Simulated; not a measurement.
**BCl2F (dichlorofluoroborane) at BLYP/6-311+G(d,p)**

What is the electronic atomisation energy of BCl2F (dichlorofluoroborane) at BLYP/6-311+G**? 

Program for the calculation: unnamed code.

57 further runs of the same task are left out: 57 set aside as unsound or not needed.

## (1) The molecule

BCl2F has 4 atoms, charge 0, and is taken as a singlet. SMILES: `FB(Cl)Cl`. The coordinates come from a PBE0-D4/def2-TZVP relaxation.

Bond lengths: F1–B2 1.310 Å, B2–Cl3 1.739 Å, B2–Cl4 1.739 Å. Angles: F1–B2–Cl3 119.3°, F1–B2–Cl4 119.3°, Cl3–B2–Cl4 121.5°.

## (2) A single-point energy at BLYP/6-311+G(d,p)

input.yaml

```yaml
crystal:
  periodic: [false, false, false]
  atoms:
    - {symbol: F, position_ang: [0.114370, -1.165320, -0.781190]}
    - {symbol: B, position_ang: [0.007910, -0.080610, -0.054040]}
    - {symbol: Cl, position_ang: [-1.549540, 0.373780, 0.571420]}
    - {symbol: Cl, position_ang: [1.427260, 0.872140, 0.263810]}
basis:
  gaussian:
    orbitals: 6-311+G_st__st_-spherical.json
hamiltonian:
  xc: {name: BLYP}
accuracy: high
output: {orbitals: {seedname: orbitals}}
```

The basis set 6-311+G** is read from a file made from the Basis Set Exchange's data (not shown).

On the command line:

```sh
dft run input.yaml --threads 1 --pin off --max-ram 3480MiB --events-out events.jsonl --progress --plain --runs-dir runs
```

Standard output:

```text
Warning: RAYON_NUM_THREADS=1 ignored (pool sized by the plan → 1); use --threads N
Functional definition: BLYP
  name "BLYP"
  parameter beta = 0.0042
  parameter a = 0.04918
  parameter b = 0.132
  parameter c = 0.2533
  parameter d = 0.349
  exchange = b88_x(beta = beta)
  correlation = lyp_c(a = a, b = b, c = c, d = d)
1763 factors; integrals over basis functions are off by at most 6.1e-9 eV
mean field evaluation 1: about -28441.0879 eV, gradient 3.7e1 eV
mean field evaluation 2: about -28434.6690 eV, gradient 7.6e1 eV
mean field evaluation 4: about -28443.3165 eV, gradient 1.7e0 eV
mean field evaluation 8: about -28443.3233 eV, gradient 3.1e-2 eV
mean field evaluation 16: about -28443.3233 eV, gradient 2.7e-6 eV
mean field -28443.32328975 eV, -1045.2728513212 hartree, gradient 2.1e-8 eV, S^2 0.000000; 0 other end points of the search recorded, 0 dependent functions left out
reference -28443.32334429 eV, -1045.2728533257 hartree; 24, 24 occupied and 80, 80 virtual orbitals, 1763 factors
Total energy: -28443.32334429 eV, -1045.2728533257 hartree
```

Wall time 6 s (1 thread of Arm Neoverse V2, shared host); peak memory 0.23 GiB.

## (3) The B atom

in.yaml

```yaml
basis:
  gaussian: {orbitals: 6-311+G_st__st_.json}
crystal:
  periodic: [false, false, false]
  atoms:
    - symbol: B
      position_ang: [0.000000, 0.000000, 0.000000]
total_charge: 0
magnetization: {spin_polarized: true, initial_magnetization: 1}
hamiltonian: {xc: {name: BLYP}}
accuracy: high
```

The basis set 6-311+G** is read from a file made from the Basis Set Exchange's data (not shown).

Run the same way, it converges to -24.65004 Eh (log not shown).

## (4) The Cl atom

job.yaml

```yaml
crystal:
  periodic: [false, false, false]
  atoms:
    - {symbol: Cl, position_ang: [0.000000, 0.000000, 0.000000]}
basis:
  gaussian: {orbitals: 6-311+G_st__st_-spherical.json}
magnetization: {spin_polarized: true, initial_magnetization: 1}
hamiltonian: {xc: {name: BLYP}}
accuracy: high
```

The basis set 6-311+G** is read from a file made from the Basis Set Exchange's data (not shown).

Run the same way, it converges to -460.15065 Eh (log not shown).

## (5) The F atom

molecule.yaml

```yaml
crystal:
  periodic: [false, false, false]
  atoms:
    - {symbol: F, position_ang: [0.000000, 0.000000, 0.000000]}
basis:
  gaussian:
    orbitals: 6-311+G_st__st_.json
magnetization:
  spin_polarized: true
  initial_magnetization: 1
hamiltonian:
  xc: {name: BLYP}
accuracy: high
```

The basis set 6-311+G** is read from a file made from the Basis Set Exchange's data (not shown).

Run the same way, it converges to -99.75204 Eh (log not shown).

## (6) What came out

Level: BLYP/6-311+G**.

| quantity | value |
| --- | --- |
| molecule: total energy | -1045.27285 Eh |
| molecule: HOMO energy | -7.88 eV |
| molecule: LUMO energy | -1.95 eV |
| molecule: HOMO–LUMO gap | 5.93 eV |
| B atom: total energy | -24.65004 Eh |
| B atom: ⟨S²⟩ | 0.752 |
| Cl atom: total energy | -460.15065 Eh |
| Cl atom: ⟨S²⟩ | 0.751 |
| F atom: total energy | -99.75204 Eh |
| F atom: ⟨S²⟩ | 0.751 |
| electronic atomisation energy | 15.496 eV |

In words: Taking the molecule apart into free atoms costs 15.50 eV (357 kcal/mol), before zero-point energy and without spin-orbit coupling.
